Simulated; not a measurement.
# C2H3BeN: geometry and frequencies at several levels

Wanted for C2H3BeN: geometry and frequencies at several levels.

Method: the levels named in each step.

### 1 The structure to begin with

Bond lengths: C1–N2 1.171 Å, N2–Be3 1.535 Å, Be3–C4 1.713 Å, C4–H5 1.090 Å, C4–H6 1.090 Å, C4–H7 1.090 Å. Angles: C1–N2–Be3 179.9°, N2–Be3–C4 180.0°, Be3–C4–H5 114.0°, Be3–C4–H6 114.1°, Be3–C4–H7 114.0°, H5–C4–H6 104.5°, H5–C4–H7 104.5°, H6–C4–H7 104.5°.

Structure file:

```xyz
7

C     2.1650    0.1276   -0.0188
N     0.9958    0.0590   -0.0095
Be   -0.5364   -0.0311    0.0047
C    -2.2466   -0.1330    0.0203
H    -2.7388    0.7332    0.4637
H    -2.6363   -0.9844    0.5780
H    -2.6949   -0.2255   -0.9694
```

### 2 A rough first relaxation, PBE-D4/def2-SVP

The input, input.yaml:

```yaml
crystal:
  periodic: [false, false, false]
  atoms:
    - { symbol: C, position_ang: [2.165, 0.12762, -0.01884] }
    - { symbol: "N", position_ang: [0.99575, 0.05904, -0.00954] }
    - { symbol: Be, position_ang: [-0.53636, -0.0311, 0.00468] }
    - { symbol: C, position_ang: [-2.24655, -0.13303, 0.02029] }
    - { symbol: H, position_ang: [-2.73875, 0.73316, 0.46366] }
    - { symbol: H, position_ang: [-2.63631, -0.98441, 0.57799] }
    - { symbol: H, position_ang: [-2.69493, -0.22547, -0.96942] }
basis:
  gaussian: { orbitals: def2-SVP }
hamiltonian:
  xc: pbe
  dispersion: d4
relax:
  f_tol: 0.03
  max_steps: 200
```

The run is started by

```
$ dft run input.yaml --threads 2 --pin off --max-ram 5120MiB --backend cpu --events-out ev --progress --plain --runs-dir out
```

The log of the run, shortened:

```text
Warning: RAYON_NUM_THREADS=2 ignored (pool sized by the plan → 2); use --threads N
[...]
Functional definition: PBE
[...]
796 factors; their error is unknown
[...]
mean field -4005.39620462 eV, -147.1955955646 hartree, gradient 3.1e-5 eV, S^2 0.000000; 0 other end points of the search recorded, 0 dependent functions left out
[...]
reference -4005.39624356 eV, -147.1955969958 hartree; 13, 13 occupied and 53, 53 virtual orbitals, 796 factors
relax step   1: F+E_penalty+E_count = -4005.48469654 eV  Δ(F+E_penalty+E_count) = +0.000e0 eV  max|allowed force component| = 2.547e0 eV/Å  Δτ_max = 0.0000 Å  (24 SCF iters, accepted)
[...]
relax step   2: F+E_penalty+E_count = -4005.56895898 eV  Δ(F+E_penalty+E_count) = -8.426e-2 eV  max|allowed force component| = 3.303e-1 eV/Å  Δτ_max = 0.0355 Å  (28 SCF iters, accepted)
[...]
relax step   3: F+E_penalty+E_count = -4005.57225518 eV  Δ(F+E_penalty+E_count) = -3.296e-3 eV  max|allowed force component| = 2.390e-2 eV/Å  Δτ_max = 0.0107 Å  (29 SCF iters, accepted)
796 factors; their error is unknown
[...]
mean field -4005.48291304 eV, -147.1987820405 hartree, gradient 1.8e-5 eV, S^2 0.000000; 1 other end points of the search recorded, 0 dependent functions left out
[...]
reference -4005.48295174 eV, -147.1987834625 hartree; 13, 13 occupied and 53, 53 virtual orbitals, 796 factors
Total energy: -4005.57229388 eV, -147.2020667256 hartree
Atom 0 at     2.149853     0.126927    -0.018675 Å, force    -0.001102     0.000033    -0.000636 eV/Å
Atom 1 at     0.957491     0.056707    -0.009103 Å, force     0.016916     0.000930     0.001027 eV/Å
Atom 2 at    -0.580139    -0.034127     0.004955 Å, force    -0.017026    -0.001245    -0.000304 eV/Å
Atom 3 at    -2.240890    -0.132391     0.020092 Å, force     0.023903     0.002483    -0.000750 eV/Å
Atom 4 at    -2.709935     0.765773     0.478493 Å, force    -0.007569     0.001102     0.000991 eV/Å
Atom 5 at    -2.603838    -1.011199     0.596921 Å, force    -0.007540    -0.002551     0.001435 eV/Å
Atom 6 at    -2.664692    -0.225880    -1.003862 Å, force    -0.007583    -0.000751    -0.001763 eV/Å
Dipole moment:    -0.622488    -0.036674     0.005379 e Å
```

Run time: 1.6 s. Hardware: 2 threads of Intel Xeon 6975P-C (Granite Rapids), shared host; peak memory 0.14 GiB.

Relaxation path:

```
step  energy from step 1 (eV)  largest force component (eV/Å)
   1                   0.0000                          2.5465
   2                  -0.0843                          0.3303
   3                  -0.0876                          0.0239
```

Step 1 is the start.

Before: Bond lengths: C1–N2 1.171 Å, N2–Be3 1.535 Å, Be3–C4 1.713 Å, C4–H5 1.090 Å, C4–H6 1.090 Å, C4–H7 1.090 Å. Angles: C1–N2–Be3 179.9°, N2–Be3–C4 180.0°, Be3–C4–H5 114.0°, Be3–C4–H6 114.1°, Be3–C4–H7 114.0°, H5–C4–H6 104.5°, H5–C4–H7 104.5°, H6–C4–H7 104.5°.

After: Bond lengths: C1–N2 1.194 Å, N2–Be3 1.540 Å, Be3–C4 1.664 Å, C4–H5 1.112 Å, C4–H6 1.112 Å, C4–H7 1.112 Å. Angles: C1–N2–Be3 179.9°, N2–Be3–C4 180.0°, Be3–C4–H5 112.2°, Be3–C4–H6 112.2°, Be3–C4–H7 112.1°, H5–C4–H6 106.7°, H5–C4–H7 106.7°, H6–C4–H7 106.7°.

### 3 Relaxation, HF/STO-3G

The input, input.yaml:

```yaml
crystal:
  periodic: [false, false, false]
  atoms:
    - { symbol: C, position_ang: [2.14985288, 0.12692668, -0.01867473] }
    - { symbol: "N", position_ang: [0.95749123, 0.05670705, -0.00910343] }
    - { symbol: Be, position_ang: [-0.58013869, -0.03412679, 0.00495459] }
    - { symbol: C, position_ang: [-2.24088952, -0.13239053, 0.0200918] }
    - { symbol: H, position_ang: [-2.70993546, 0.76577261, 0.47849311] }
    - { symbol: H, position_ang: [-2.60383805, -1.0111986, 0.59692062] }
    - { symbol: H, position_ang: [-2.66469238, -0.22588042, -1.00386198] }
basis:
  gaussian: { orbitals: STO-3G }
hamiltonian:
  xc: hf
relax:
  f_tol: 0.002
  max_steps: 150
```

The run is started by

```
$ dft run input.yaml --threads 2 --pin off --max-ram 5120MiB --backend cpu --events-out ev --progress --plain --runs-dir out
```

The log of the run, shortened:

```text
Warning: RAYON_NUM_THREADS=2 ignored (pool sized by the plan → 2); use --threads N
[...]
Functional definition: HF
[...]
327 factors; integrals over basis functions are off by at most 3.9e-4 eV
[...]
mean field -3938.72248632 eV, -144.7453816101 hartree, gradient 4.0e-5 eV, S^2 0.000000; 0 other end points of the search recorded, 0 dependent functions left out
[...]
reference -3938.72248632 eV, -144.7453816101 hartree; 13, 13 occupied and 10, 10 virtual orbitals, 327 factors
relax step   1: F+E_penalty+E_count = -3938.72248632 eV  Δ(F+E_penalty+E_count) = +0.000e0 eV  max|allowed force component| = 2.081e0 eV/Å  Δτ_max = 0.0000 Å  (28 SCF iters, accepted)
[...]
relax step   4: F+E_penalty+E_count = -3938.82204112 eV  Δ(F+E_penalty+E_count) = -4.306e-5 eV  max|allowed force component| = 6.802e-3 eV/Å  Δτ_max = 0.0016 Å  (27 SCF iters, accepted)
[...]
mean field -3938.82204247 eV, -144.7490402313 hartree, gradient 2.1e-5 eV, S^2 0.000000; 1 other end points of the search recorded, 0 dependent functions left out
[...]
reference -3938.82204247 eV, -144.7490402313 hartree; 13, 13 occupied and 10, 10 virtual orbitals, 327 factors
Total energy: -3938.82204247 eV, -144.7490402313 hartree
Atom 0 at     2.117605     0.125065    -0.018453 Å, force    -0.000010     0.000084    -0.000500 eV/Å
Atom 1 at     0.929823     0.055043    -0.008716 Å, force     0.000047    -0.000141     0.000891 eV/Å
Atom 2 at    -0.557140    -0.032827     0.004724 Å, force    -0.000037     0.000052    -0.000381 eV/Å
Atom 3 at    -2.246016    -0.132658     0.020091 Å, force    -0.000108    -0.000001    -0.000018 eV/Å
Atom 4 at    -2.694802     0.746659     0.468552 Å, force     0.000045    -0.000122    -0.000060 eV/Å
Atom 5 at    -2.590978    -0.991893     0.584398 Å, force     0.000029     0.000117    -0.000076 eV/Å
Atom 6 at    -2.650643    -0.223580    -0.981775 Å, force     0.000033     0.000012     0.000144 eV/Å
Dipole moment:    -0.343274    -0.020266     0.003000 e Å
```

Wall time 0.95 s (2 threads of Intel Xeon 6975P-C (Granite Rapids), shared host); peak memory 0.12 GiB.

Relaxation path:

```
step  E - E(step 1) (eV)  largest force component (eV/Å)
   1              0.0000                          2.0815
   2             -0.0945                          0.8491
   3             -0.0995                          0.0586
   4             -0.0996                          0.0068
   5             -0.0996                          0.0009
```

Step 1 is the start.

Before: Bond lengths: C1–N2 1.194 Å, N2–Be3 1.540 Å, Be3–C4 1.664 Å, C4–H5 1.112 Å, C4–H6 1.112 Å, C4–H7 1.112 Å. Angles: C1–N2–Be3 179.9°, N2–Be3–C4 180.0°, Be3–C4–H5 112.2°, Be3–C4–H6 112.2°, Be3–C4–H7 112.1°, H5–C4–H6 106.7°, H5–C4–H7 106.7°, H6–C4–H7 106.7°.

After: Bond lengths: C1–N2 1.190 Å, N2–Be3 1.490 Å, Be3–C4 1.692 Å, C4–H5 1.084 Å, C4–H6 1.084 Å, C4–H7 1.084 Å. Angles: C1–N2–Be3 180.0°, N2–Be3–C4 180.0°, Be3–C4–H5 111.7°, Be3–C4–H6 111.7°, Be3–C4–H7 111.7°, H5–C4–H6 107.2°, H5–C4–H7 107.2°, H6–C4–H7 107.2°.

### 4 Frequencies, HF/STO-3G

The input, input.yaml:

```yaml
crystal:
  periodic: [false, false, false]
  atoms:
    - { symbol: C, position_ang: [2.11760494, 0.12506494, -0.01845306] }
    - { symbol: "N", position_ang: [0.9298232, 0.05504328, -0.00871592] }
    - { symbol: Be, position_ang: [-0.55713988, -0.0328274, 0.00472431] }
    - { symbol: C, position_ang: [-2.24601615, -0.13265799, 0.02009066] }
    - { symbol: H, position_ang: [-2.69480155, 0.7466594, 0.46855186] }
    - { symbol: H, position_ang: [-2.59097763, -0.99189265, 0.58439755] }
    - { symbol: H, position_ang: [-2.65064292, -0.22357958, -0.98177542] }
basis:
  gaussian: { orbitals: STO-3G }
hamiltonian:
  xc: hf
phonons: {}
```

The run is started by

```
$ dft run input.yaml --threads 2 --pin off --max-ram 5120MiB --backend cpu --events-out ev --progress --plain --runs-dir out
```

The log of the run, shortened:

```text
Warning: RAYON_NUM_THREADS=2 ignored (pool sized by the plan → 2); use --threads N
[...]
[... 1 set-up line as earlier in the session ...]
[...]
327 factors; integrals over basis functions are off by at most 3.9e-4 eV
[...]
mean field -3938.82204247 eV, -144.7490402313 hartree, gradient 4.0e-5 eV, S^2 0.000000; 0 other end points of the search recorded, 0 dependent functions left out
[...]
reference -3938.82204247 eV, -144.7490402313 hartree; 13, 13 occupied and 10, 10 virtual orbitals, 327 factors
[...]
327 factors; integrals over basis functions are off by at most 3.9e-4 eV
[...]
mean field -3938.82163562 eV, -144.7490252800 hartree, gradient 1.3e-6 eV, S^2 0.000000; 0 other end points of the search recorded, 0 dependent functions left out
[...]
reference -3938.82163562 eV, -144.7490252800 hartree; 13, 13 occupied and 10, 10 virtual orbitals, 327 factors
[...]
327 factors; integrals over basis functions are off by at most 3.9e-4 eV
[...]
reference -3938.82191656 eV, -144.7490356041 hartree; 13, 13 occupied and 10, 10 virtual orbitals, 327 factors
Total energy: -3938.82204247 eV, -144.7490402313 hartree
Atom 0 at     2.117605     0.125065    -0.018453 Å, force    -0.000004     0.000084    -0.000500 eV/Å
Atom 1 at     0.929823     0.055043    -0.008716 Å, force     0.000041    -0.000141     0.000892 eV/Å
Atom 2 at    -0.557140    -0.032827     0.004724 Å, force    -0.000035     0.000052    -0.000381 eV/Å
Atom 3 at    -2.246016    -0.132658     0.020091 Å, force    -0.000109    -0.000001    -0.000018 eV/Å
Atom 4 at    -2.694802     0.746659     0.468552 Å, force     0.000045    -0.000122    -0.000060 eV/Å
Atom 5 at    -2.590978    -0.991893     0.584398 Å, force     0.000029     0.000117    -0.000076 eV/Å
Atom 6 at    -2.650643    -0.223580    -0.981775 Å, force     0.000033     0.000011     0.000144 eV/Å
Dipole moment:    -0.343274    -0.020266     0.003000 e Å
Vibrations: 138.76 138.76 345.01 345.01 604.54 928.88 928.89 1388.38 1623.66 1827.36 1827.38 2372.69 3547.57 3716.06 3716.08 cm⁻¹, zero-point energy 1.453654 eV
```

Wall time 3.7 s (2 threads of Intel Xeon 6975P-C (Granite Rapids), shared host); peak memory 0.084 GiB.

Harmonic frequencies (cm⁻¹; negative: imaginary): 139, 139, 345, 345, 605, 929, 929, 1388, 1624, 1827, 1827, 2373, 3548, 3716, 3716.

### 5 Relaxation, HF/6-31G*

The input, input.yaml:

```yaml
crystal:
  periodic: [false, false, false]
  atoms:
    - { symbol: C, position_ang: [2.14985288, 0.12692668, -0.01867473] }
    - { symbol: "N", position_ang: [0.95749123, 0.05670705, -0.00910343] }
    - { symbol: Be, position_ang: [-0.58013869, -0.03412679, 0.00495459] }
    - { symbol: C, position_ang: [-2.24088952, -0.13239053, 0.0200918] }
    - { symbol: H, position_ang: [-2.70993546, 0.76577261, 0.47849311] }
    - { symbol: H, position_ang: [-2.60383805, -1.0111986, 0.59692062] }
    - { symbol: H, position_ang: [-2.66469238, -0.22588042, -1.00386198] }
basis:
  gaussian: { orbitals: "6-31G*" }
hamiltonian:
  xc: hf
relax:
  f_tol: 0.002
  max_steps: 150
```

The run is started by

```
$ dft run input.yaml --threads 2 --pin off --max-ram 5120MiB --backend cpu --events-out ev --progress --plain --runs-dir out
```

The log of the run, shortened:

```text
Warning: RAYON_NUM_THREADS=2 ignored (pool sized by the plan → 2); use --threads N
[...]
[... 1 set-up line as earlier in the session ...]
[...]
742 factors; integrals over basis functions are off by at most 4.4e-4 eV
[...]
mean field -3989.14200059 eV, -146.5982645840 hartree, gradient 4.6e-5 eV, S^2 0.000000; 0 other end points of the search recorded, 0 dependent functions left out
[...]
reference -3989.14200059 eV, -146.5982645840 hartree; 13, 13 occupied and 53, 53 virtual orbitals, 742 factors
relax step   1: F+E_penalty+E_count = -3989.14200059 eV  Δ(F+E_penalty+E_count) = +0.000e0 eV  max|allowed force component| = 3.453e0 eV/Å  Δτ_max = 0.0000 Å  (26 SCF iters, accepted)
[...]
relax step   4: F+E_penalty+E_count = -3989.23131257 eV  Δ(F+E_penalty+E_count) = -1.236e-4 eV  max|allowed force component| = 5.055e-3 eV/Å  Δτ_max = 0.0019 Å  (25 SCF iters, accepted)
[...]
mean field -3989.23131396 eV, -146.6015467901 hartree, gradient 1.1e-5 eV, S^2 0.000000; 1 other end points of the search recorded, 0 dependent functions left out
[...]
reference -3989.23131396 eV, -146.6015467901 hartree; 13, 13 occupied and 53, 53 virtual orbitals, 742 factors
Total energy: -3989.23131396 eV, -146.6015467901 hartree
Atom 0 at     2.125535     0.125606    -0.018949 Å, force     0.000216     0.000019    -0.000039 eV/Å
Atom 1 at     0.962901     0.056934    -0.008640 Å, force    -0.000087    -0.000005     0.000030 eV/Å
Atom 2 at    -0.563624    -0.033248     0.005001 Å, force     0.000445     0.000009     0.000071 eV/Å
Atom 3 at    -2.251290    -0.132969     0.020137 Å, force    -0.000010     0.000015    -0.000004 eV/Å
Atom 4 at    -2.704731     0.748625     0.469832 Å, force    -0.000166    -0.000007     0.000003 eV/Å
Atom 5 at    -2.600671    -0.994810     0.586004 Å, force    -0.000159    -0.000012     0.000003 eV/Å
Atom 6 at    -2.660269    -0.224327    -0.984565 Å, force    -0.000240    -0.000019    -0.000064 eV/Å
Dipole moment:    -0.500201    -0.029544     0.004440 e Å
```

Run time: 2.2 s. Hardware: 2 threads of Intel Xeon 6975P-C (Granite Rapids), shared host; peak memory 0.13 GiB.

Step by step:

| step | E - E(step 1) (eV) | largest force component (eV/Å) |
| --- | --- | --- |
| 1 | 0.0000 | 3.4528 |
| 2 | -0.0859 | 0.4568 |
| 3 | -0.0892 | 0.0809 |
| 4 | -0.0893 | 0.0051 |
| 5 | -0.0893 | 0.0004 |

Step 1 is the start.

Before: Bond lengths: C1–N2 1.194 Å, N2–Be3 1.540 Å, Be3–C4 1.664 Å, C4–H5 1.112 Å, C4–H6 1.112 Å, C4–H7 1.112 Å. Angles: C1–N2–Be3 179.9°, N2–Be3–C4 180.0°, Be3–C4–H5 112.2°, Be3–C4–H6 112.2°, Be3–C4–H7 112.1°, H5–C4–H6 106.7°, H5–C4–H7 106.7°, H6–C4–H7 106.7°.

After: Bond lengths: C1–N2 1.165 Å, N2–Be3 1.529 Å, Be3–C4 1.691 Å, C4–H5 1.089 Å, C4–H6 1.089 Å, C4–H7 1.089 Å. Angles: C1–N2–Be3 180.0°, N2–Be3–C4 180.0°, Be3–C4–H5 111.8°, Be3–C4–H6 111.8°, Be3–C4–H7 111.8°, H5–C4–H6 107.0°, H5–C4–H7 107.0°, H6–C4–H7 107.0°.

### 6 Frequencies, HF/6-31G*

The input, input.yaml:

```yaml
crystal:
  periodic: [false, false, false]
  atoms:
    - { symbol: C, position_ang: [2.12553488, 0.12560558, -0.01894869] }
    - { symbol: "N", position_ang: [0.96290071, 0.05693428, -0.00864027] }
    - { symbol: Be, position_ang: [-0.56362365, -0.03324811, 0.00500116] }
    - { symbol: C, position_ang: [-2.25129045, -0.13296919, 0.02013747] }
    - { symbol: H, position_ang: [-2.70473124, 0.74862464, 0.46983207] }
    - { symbol: H, position_ang: [-2.60067112, -0.99481045, 0.58600355] }
    - { symbol: H, position_ang: [-2.66026911, -0.22432674, -0.98456531] }
basis:
  gaussian: { orbitals: "6-31G*" }
hamiltonian:
  xc: hf
phonons: {}
```

The run is started by

```
$ dft run input.yaml --threads 2 --pin off --max-ram 5120MiB --backend cpu --events-out ev --progress --plain --runs-dir out
```

The log of the run, shortened:

```text
Warning: RAYON_NUM_THREADS=2 ignored (pool sized by the plan → 2); use --threads N
[...]
[... 1 set-up line as earlier in the session ...]
[...]
742 factors; integrals over basis functions are off by at most 4.0e-4 eV
[...]
mean field -3989.23131397 eV, -146.6015467902 hartree, gradient 3.9e-5 eV, S^2 0.000000; 0 other end points of the search recorded, 0 dependent functions left out
[...]
reference -3989.23131397 eV, -146.6015467902 hartree; 13, 13 occupied and 53, 53 virtual orbitals, 742 factors
[...]
742 factors; integrals over basis functions are off by at most 4.0e-4 eV
[...]
mean field -3989.23092271 eV, -146.6015324116 hartree, gradient 1.1e-6 eV, S^2 0.000000; 0 other end points of the search recorded, 0 dependent functions left out
[...]
reference -3989.23092271 eV, -146.6015324116 hartree; 13, 13 occupied and 53, 53 virtual orbitals, 742 factors
[...]
742 factors; integrals over basis functions are off by at most 4.0e-4 eV
[...]
reference -3989.23121760 eV, -146.6015432487 hartree; 13, 13 occupied and 53, 53 virtual orbitals, 742 factors
Total energy: -3989.23131397 eV, -146.6015467902 hartree
Atom 0 at     2.125535     0.125606    -0.018949 Å, force     0.000218     0.000019    -0.000043 eV/Å
Atom 1 at     0.962901     0.056934    -0.008640 Å, force    -0.000088    -0.000006     0.000033 eV/Å
Atom 2 at    -0.563624    -0.033248     0.005001 Å, force     0.000445     0.000009     0.000071 eV/Å
Atom 3 at    -2.251290    -0.132969     0.020137 Å, force    -0.000012     0.000015    -0.000005 eV/Å
Atom 4 at    -2.704731     0.748625     0.469832 Å, force    -0.000165    -0.000007     0.000003 eV/Å
Atom 5 at    -2.600671    -0.994810     0.586004 Å, force    -0.000158    -0.000012     0.000003 eV/Å
Atom 6 at    -2.660269    -0.224327    -0.984565 Å, force    -0.000239    -0.000019    -0.000063 eV/Å
Dipole moment:    -0.500201    -0.029544     0.004440 e Å
Vibrations: 142.72 142.74 313.23 313.25 551.71 765.09 765.12 1236.76 1412.00 1598.60 1598.63 2354.16 3170.66 3231.79 3231.82 cm⁻¹, zero-point energy 1.291189 eV
```

Run time: 11 s. Hardware: 2 threads of Intel Xeon 6975P-C (Granite Rapids), shared host; peak memory 0.11 GiB.

Harmonic frequencies (cm⁻¹; negative: imaginary): 143, 143, 313, 313, 552, 765, 765, 1237, 1412, 1599, 1599, 2354, 3171, 3232, 3232.

### 7 Relaxation, LDA/def2-SVP

The input, input.yaml:

```yaml
crystal:
  periodic: [false, false, false]
  atoms:
    - { symbol: C, position_ang: [2.14985288, 0.12692668, -0.01867473] }
    - { symbol: "N", position_ang: [0.95749123, 0.05670705, -0.00910343] }
    - { symbol: Be, position_ang: [-0.58013869, -0.03412679, 0.00495459] }
    - { symbol: C, position_ang: [-2.24088952, -0.13239053, 0.0200918] }
    - { symbol: H, position_ang: [-2.70993546, 0.76577261, 0.47849311] }
    - { symbol: H, position_ang: [-2.60383805, -1.0111986, 0.59692062] }
    - { symbol: H, position_ang: [-2.66469238, -0.22588042, -1.00386198] }
basis:
  gaussian: { orbitals: def2-SVP }
hamiltonian:
  xc: lda
relax:
  f_tol: 0.002
  max_steps: 150
```

The run is started by

```
$ dft run input.yaml --threads 2 --pin off --max-ram 5120MiB --backend cpu --events-out ev --progress --plain --runs-dir out
```

The log of the run, shortened:

```text
Warning: RAYON_NUM_THREADS=2 ignored (pool sized by the plan → 2); use --threads N
[...]
Functional definition: SPW92
[...]
796 factors; their error is unknown
[...]
mean field -3972.97671644 eV, -146.0042013489 hartree, gradient 2.1e-5 eV, S^2 0.000000; 0 other end points of the search recorded, 0 dependent functions left out
[...]
reference -3972.97675306 eV, -146.0042026946 hartree; 13, 13 occupied and 53, 53 virtual orbitals, 796 factors
relax step   1: F+E_penalty+E_count = -3972.97671644 eV  Δ(F+E_penalty+E_count) = +0.000e0 eV  max|allowed force component| = 7.130e-1 eV/Å  Δτ_max = 0.0000 Å  (25 SCF iters, accepted)
[...]
relax step   4: F+E_penalty+E_count = -3972.98231367 eV  Δ(F+E_penalty+E_count) = -6.528e-6 eV  max|allowed force component| = 3.986e-3 eV/Å  Δτ_max = 0.0004 Å  (18 SCF iters, accepted)
[...]
796 factors; their error is unknown
mean field -3972.98231452 eV, -146.0044070744 hartree, gradient 6.0e-5 eV, S^2 0.000000; 1 other end points of the search recorded, 0 dependent functions left out
[...]
reference -3972.98235117 eV, -146.0044084215 hartree; 13, 13 occupied and 53, 53 virtual orbitals, 796 factors
Total energy: -3972.98235117 eV, -146.0044084215 hartree
Atom 0 at     2.129435     0.125831    -0.018963 Å, force     0.000042     0.000009    -0.000039 eV/Å
Atom 1 at     0.943995     0.055816    -0.008462 Å, force     0.000047    -0.000007     0.000031 eV/Å
Atom 2 at    -0.584121    -0.034458     0.005171 Å, force    -0.000111     0.000004     0.000005 eV/Å
Atom 3 at    -2.230424    -0.131732     0.019933 Å, force     0.000050     0.000005    -0.000043 eV/Å
Atom 4 at    -2.700847     0.767316     0.478855 Å, force    -0.000018    -0.000044    -0.000015 eV/Å
Atom 5 at    -2.594651    -1.011550     0.597387 Å, force    -0.000053     0.000026    -0.000015 eV/Å
Atom 6 at    -2.655536    -0.225413    -1.005103 Å, force     0.000043     0.000006     0.000077 eV/Å
Dipole moment:    -0.646846    -0.038210     0.005751 e Å
```

It took 1.7 s on 2 threads of Intel Xeon 6975P-C (Granite Rapids), shared host; peak memory 0.14 GiB.

Relaxation path:

```
step  E - E(step 1) (eV)  largest force component (eV/Å)
   1              0.0000                          0.7130
   2             -0.0051                          0.1184
   3             -0.0056                          0.0145
   4             -0.0056                          0.0040
   5             -0.0056                          0.0001
```

Step 1 is the start.

Before: Bond lengths: C1–N2 1.194 Å, N2–Be3 1.540 Å, Be3–C4 1.664 Å, C4–H5 1.112 Å, C4–H6 1.112 Å, C4–H7 1.112 Å. Angles: C1–N2–Be3 179.9°, N2–Be3–C4 180.0°, Be3–C4–H5 112.2°, Be3–C4–H6 112.2°, Be3–C4–H7 112.1°, H5–C4–H6 106.7°, H5–C4–H7 106.7°, H6–C4–H7 106.7°.

After: Bond lengths: C1–N2 1.188 Å, N2–Be3 1.531 Å, Be3–C4 1.649 Å, C4–H5 1.114 Å, C4–H6 1.114 Å, C4–H7 1.114 Å. Angles: C1–N2–Be3 180.0°, N2–Be3–C4 180.0°, Be3–C4–H5 112.2°, Be3–C4–H6 112.2°, Be3–C4–H7 112.2°, H5–C4–H6 106.6°, H5–C4–H7 106.6°, H6–C4–H7 106.6°.

(Part 1 of 2 ends here.)
